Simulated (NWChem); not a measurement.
Molecule: trans-dichloroethylene (C₂H₂Cl₂); SMILES Cl/C=C/Cl

Results from NWChem. Pople sets run with spherical d functions. Geometry: optimised at PBE0/def2-SVP. Level TPSS/6-31G*: energy and gradient; each run changes one setting, and changes count from the defaults (medium grid, exact Coulomb integrals, symmetry on).

Task: Which setting moves the energy most, and by about how much (tight SCF thresholds and tolerances; symmetry off; defaults; Coulomb fitting, Ahlrichs set; extra-fine grid)?

Result: Coulomb fitting, Ahlrichs set, by about 700 μHa.
```json
[
 {"setting": "defaults", "size of the energy change (μHa)": "< 10", "largest change of a gradient component (μHa/bohr)": "< 30"},
 {"setting": "Coulomb fitting, Ahlrichs set", "size of the energy change (μHa)": "700", "largest change of a gradient component (μHa/bohr)": "200"},
 {"setting": "tight SCF thresholds and tolerances", "size of the energy change (μHa)": "< 10", "largest change of a gradient component (μHa/bohr)": "< 30"},
 {"setting": "symmetry off", "size of the energy change (μHa)": "< 10", "largest change of a gradient component (μHa/bohr)": "other frame"},
 {"setting": "extra-fine grid", "size of the energy change (μHa)": "< 10", "largest change of a gradient component (μHa/bohr)": "< 30"}
]
```
